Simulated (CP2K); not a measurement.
# B3N3H6 (borazine): PBE/DZVP-MOLOPT-SR-GTH (core potential)

Aim: the energy change on altering one bond length of B3N3H6 (borazine) at PBE/DZVP-MOLOPT-SR-GTH (core potential), from 2 runs. 

The calculation is run with CP2K 2026.2.

### 1 Starting point

B3N3H6 has 12 atoms, charge 0, and is taken as a singlet. SMILES: `B1NBNBN1`. The shape is that of a PBE0-D4/def2-TZVP optimisation. This is one conformer, not always the lowest.

Bond lengths: B1–N2 1.425 Å, N2–B3 1.425 Å, B3–N4 1.425 Å, N4–B5 1.425 Å, B1–N6 1.425 Å, B5–N6 1.425 Å, B1–H7 1.197 Å, N2–H8 1.006 Å, B3–H9 1.197 Å, N4–H10 1.006 Å, B5–H11 1.197 Å, N6–H12 1.006 Å. Some angles: B1–N2–B3 122.9°, N2–B1–N6 117.1°, N2–B3–N4 117.1°, B3–N4–B5 122.9°, N4–B5–N6 117.1°, B1–N6–B5 122.9°, B1–N2–H8 118.6°, B3–N2–H8 118.6°, N2–B1–H7 121.4°, N6–B1–H7 121.4°.

### 2 A single-point energy at PBE/DZVP-MOLOPT-SR-GTH (core potential)

Contents of mol.inp:

```
&GLOBAL
   PROJECT_NAME mol
   RUN_TYPE ENERGY
   PRINT_LEVEL MEDIUM
&END GLOBAL
&FORCE_EVAL
   METHOD Quickstep
   &DFT
      BASIS_SET_FILE_NAME BASIS_MOLOPT
      POTENTIAL_FILE_NAME GTH_POTENTIALS
      ! Quickstep
      &QS
         METHOD GPW
         EPS_DEFAULT 1.0E-10
      &END QS
      ! plane-wave cutoff in Ry
      &MGRID
         CUTOFF 400
         REL_CUTOFF 50
         NGRIDS 4
      &END MGRID
      &POISSON
         PERIODIC NONE
         POISSON_SOLVER MULTIPOLE
      &END POISSON
      &SCF
         SCF_GUESS ATOMIC
         EPS_SCF 1.0E-06
         MAX_SCF 80
         ADDED_MOS 10
         &DIAGONALIZATION
            ALGORITHM STANDARD
         &END DIAGONALIZATION
         &MIXING
            METHOD PULAY_MIXING
            ALPHA 0.3
            NBUFFER 8
         &END MIXING
      &END SCF
      &XC
         &XC_FUNCTIONAL PBE
         &END XC_FUNCTIONAL
      &END XC
      ! extra output
      &PRINT
         &MOMENTS
            PERIODIC F
            REFERENCE COM
            MAX_MOMENT 1
         &END MOMENTS
         &MO ON
            ENERGIES T
            OCCUPATION_NUMBERS T
            NDIGITS 6
            &EACH
               QS_SCF 0
            &END EACH
            ADD_LAST NUMERIC
         &END MO
         &HIRSHFELD OFF
         &END HIRSHFELD
      &END PRINT
   &END DFT
   &SUBSYS
      ! vacuum box
      &CELL
         ABC 11.4 11.3 10.2
         PERIODIC NONE
      &END CELL
      &COORD
         B     -0.725600    -1.223220     0.253660
         N      0.524170    -0.956610     0.883320
         B      1.265120     0.238610     0.655490
         N      0.704960     1.188460    -0.246430
         B     -0.539530     0.984630    -0.909140
         N     -1.229160    -0.231820    -0.636840
         H     -1.326890    -2.236960     0.463830
         H      0.899850    -1.642240     1.516360
         H      2.313570     0.436330     1.198680
         H      1.210210     2.040210    -0.423070
         H     -0.986620     1.800580    -1.662600
         H     -2.110080    -0.397960    -1.093280
      &END COORD
      &TOPOLOGY
         &CENTER_COORDINATES
         &END CENTER_COORDINATES
      &END TOPOLOGY
      &KIND B
         BASIS_SET DZVP-MOLOPT-SR-GTH-q3
         POTENTIAL GTH-PBE-q3
      &END KIND
      &KIND N
         BASIS_SET DZVP-MOLOPT-SR-GTH-q5
         POTENTIAL GTH-PBE-q5
      &END KIND
      &KIND H
         BASIS_SET DZVP-MOLOPT-SR-GTH-q1
         POTENTIAL GTH-PBE-q1
      &END KIND
   &END SUBSYS
&END FORCE_EVAL
```

The run is started by

```sh
$ OMP_NUM_THREADS=1 cp2k.psmp -i mol.inp -o mol.out
```

Output:

```text
CP2K| version string:                                       CP2K version 2026.2
[...]
 GLOBAL| Method name                                                        CP2K
[...]
 GLOBAL| Run type                                                         ENERGY
[...]
 DFT| Spin restricted Kohn-Sham (RKS) calculation                            RKS
 DFT| Multiplicity                                                             1
[...]
 DFT| Charge                                                                   0
[...]
 FUNCTIONAL| PBE:
 QS| Method:                                                                 GPW
[...]
 QS| Density cutoff [a.u.]:                                                200.0
[...]
 QS| Relative density cutoff [a.u.]:                                        25.0
[...]
                             - Atoms:                                         12
[...]
                             - Spherical basis functions:                    108
[...]
 Number of electrons:                                                         30
[...]
     1 NoMix/Diag. 0.30E+00    5.8     1.16591119       -41.1781927362 -4.12E+01
[...]
    17 Pulay/Diag. 0.30E+00    8.3     0.00000043       -42.0740959666 -5.08E-06
  *** SCF run converged in    17 steps ***
[...]
  Overlap energy of the core charge distribution:               0.00000818877670
  Self energy of the core charge distribution:               -101.19301722353761
  Core Hamiltonian energy:                                     31.48604240702394
  Hartree energy:                                              40.73006662194763
  Exchange-correlation energy:                                -13.09719596079403
  Total energy:                                               -42.07409596658336
[...]
                     Mulliken Population Analysis
 #  Atom  Element  Kind  Atomic population                           Net charge
       1     B        1          3.089668                             -0.089668
       2     N        2          5.083746                             -0.083746
       3     B        1          3.089145                             -0.089145
       4     N        2          5.084009                             -0.084009
       5     B        1          3.089005                             -0.089005
       6     N        2          5.083757                             -0.083757
       7     H        3          0.935687                              0.064313
       8     H        3          0.891190                              0.108810
       9     H        3          0.935660                              0.064340
      10     H        3          0.891287                              0.108713
      11     H        3          0.935636                              0.064364
      12     H        3          0.891212                              0.108788
[...]
  Dipole moment [Debye]
    X= -0.4632746E-02 Y=  0.4572518E-02 Z=  0.3971479E-02  Total=      0.0076251
 ENERGY| Total FORCE_EVAL ( QS ) energy [hartree]            -42.074095966583364
[...]
```

Wall time 2.6 min (1 thread of Intel Xeon at 2.70GHz, shared host); peak memory 1.7 GiB.

### 3 The distorted shape at the same level

Contents of calc.inp:

```
&FORCE_EVAL
   METHOD QS
   &DFT
      BASIS_SET_FILE_NAME BASIS_MOLOPT
      POTENTIAL_FILE_NAME GTH_POTENTIALS
      CHARGE 0
      MULTIPLICITY 1
      &QS
         METHOD GPW
         EPS_DEFAULT 1.0E-10
      &END QS
      &MGRID
         CUTOFF 400
         REL_CUTOFF 50
         NGRIDS 4
      &END MGRID
      &POISSON
         PERIODIC NONE
         POISSON_SOLVER MULTIPOLE
      &END POISSON
      &SCF
         SCF_GUESS ATOMIC
         EPS_SCF 1.0E-06
         MAX_SCF 40
         &OT ON
            MINIMIZER DIIS
            PRECONDITIONER FULL_SINGLE_INVERSE
         &END OT
         &OUTER_SCF
            EPS_SCF 1.0E-06
            MAX_SCF 10
         &END OUTER_SCF
      &END SCF
      &XC
         &XC_FUNCTIONAL PBE
         &END XC_FUNCTIONAL
      &END XC
      &PRINT
         &MOMENTS
            PERIODIC F
            REFERENCE COM
            MAX_MOMENT 1
         &END MOMENTS
         &MO_CUBES
            NLUMO 5
            NHOMO -1
            WRITE_CUBE F
         &END MO_CUBES
         &HIRSHFELD OFF
         &END HIRSHFELD
      &END PRINT
   &END DFT
   &SUBSYS
      &CELL
         ABC [angstrom] 11.4 11.8 10.2
         PERIODIC NONE
      &END CELL
      &COORD
         B      4.872655     5.028606     5.426780
         N      6.122425     5.295216     6.056440
         B      6.863375     6.490436     5.828610
         N      6.303215     7.440286     4.926690
         B      5.058725     7.236456     4.263980
         N      4.369095     6.020006     4.536280
         H      3.970702     3.507965     5.742041
         H      6.498105     4.609586     6.689480
         H      7.911825     6.688156     6.371800
         H      6.808465     8.292036     4.750050
         H      4.611635     8.052406     3.510520
         H      3.488175     5.853866     4.079840
      &END COORD
      &KIND B
         BASIS_SET DZVP-MOLOPT-SR-GTH-q3
         POTENTIAL GTH-PBE-q3
      &END KIND
      &KIND N
         BASIS_SET DZVP-MOLOPT-SR-GTH-q5
         POTENTIAL GTH-PBE-q5
      &END KIND
      &KIND H
         BASIS_SET DZVP-MOLOPT-SR-GTH-q1
         POTENTIAL GTH-PBE-q1
      &END KIND
   &END SUBSYS
&END FORCE_EVAL

&GLOBAL
   PROJECT calc
   RUN_TYPE ENERGY
   PRINT_LEVEL MEDIUM
&END GLOBAL
```

The run is started by

```sh
$ OMP_NUM_THREADS=1 cp2k.psmp -i calc.inp > calc.out 2>&1
```

Output:

```text
CP2K| version string:                                       CP2K version 2026.2
[...]
 GLOBAL| Method name                                                        CP2K
[...]
 GLOBAL| Run type                                                         ENERGY
[...]
 DFT| Spin restricted Kohn-Sham (RKS) calculation                            RKS
 DFT| Multiplicity                                                             1
[...]
 DFT| Charge                                                                   0
[...]
 FUNCTIONAL| PBE:
 QS| Method:                                                                 GPW
[...]
 QS| Density cutoff [a.u.]:                                                200.0
[...]
 QS| Relative density cutoff [a.u.]:                                        25.0
[...]
                             - Atoms:                                         12
[...]
                             - Spherical basis functions:                    108
[...]
 Number of electrons:                                                         30
[...]
     1 OT DIIS     0.80E-01    6.8     0.15269961       -38.4135716090 -3.84E+01
[...]
    40 OT DIIS     0.80E-01    4.9     0.00000098       -42.0055955584 -4.04E-10
  *** SCF run converged in    40 steps ***
[...]
  Overlap energy of the core charge distribution:               0.00000673185758
  Self energy of the core charge distribution:               -101.19301722353761
  Core Hamiltonian energy:                                     31.24166928781352
  Hartree energy:                                              40.93402390211608
  Exchange-correlation energy:                                -12.98827825666065
  Total energy:                                               -42.00559555841108
[...]
                     Mulliken Population Analysis
 #  Atom  Element  Kind  Atomic population                           Net charge
       1     B        1          3.277711                             -0.277711
       2     N        2          5.058204                             -0.058204
       3     B        1          3.084669                             -0.084669
       4     N        2          5.080941                             -0.080941
       5     B        1          3.084297                             -0.084297
       6     N        2          5.058390                             -0.058390
       7     H        3          0.825763                              0.174237
       8     H        3          0.885759                              0.114241
       9     H        3          0.934292                              0.065708
      10     H        3          0.889936                              0.110064
      11     H        3          0.934297                              0.065703
      12     H        3          0.885742                              0.114258
[...]
  Dipole moment [Debye]
    X=  0.3779195E+00 Y=  0.6483913E+00 Z= -0.1300119E+00  Total=      0.7616676
[...]
 HOMO - LUMO gap [eV] :    5.751949
 ENERGY| Total FORCE_EVAL ( QS ) energy [hartree]            -42.005595558411081
[...]
```

Wall time 4 min (1 thread of Intel Xeon at 2.70GHz, shared host); peak memory 1.1 GiB.

### 4 Summary of results

At PBE/DZVP-MOLOPT-SR-GTH (core potential):

| quantity | value |
| --- | --- |
| first shape: total energy | -42.07410 Eh |
| first shape: dipole moment | 0.01 D |
| first shape: HOMO energy | -6.85 eV |
| first shape: LUMO energy | -0.53 eV |
| first shape: HOMO–LUMO gap | 6.32 eV |
| distorted shape: total energy | -42.00560 Eh |
| distorted shape: dipole moment | 0.76 D |
| distorted shape: HOMO energy | -6.44 eV |
| distorted shape: LUMO energy | -0.69 eV |
| distorted shape: HOMO–LUMO gap | 5.75 eV |
| energy change with the B1–H7 bond stretched from 1.197 to 1.796 Å | 1.864 eV |

What this shows: With the B1–H7 bond stretched from 1.197 to 1.796 Å the energy rises by 1.86 eV (180 kJ/mol). The first shape isn't relaxed at this level, so the change isn't measured from a minimum.
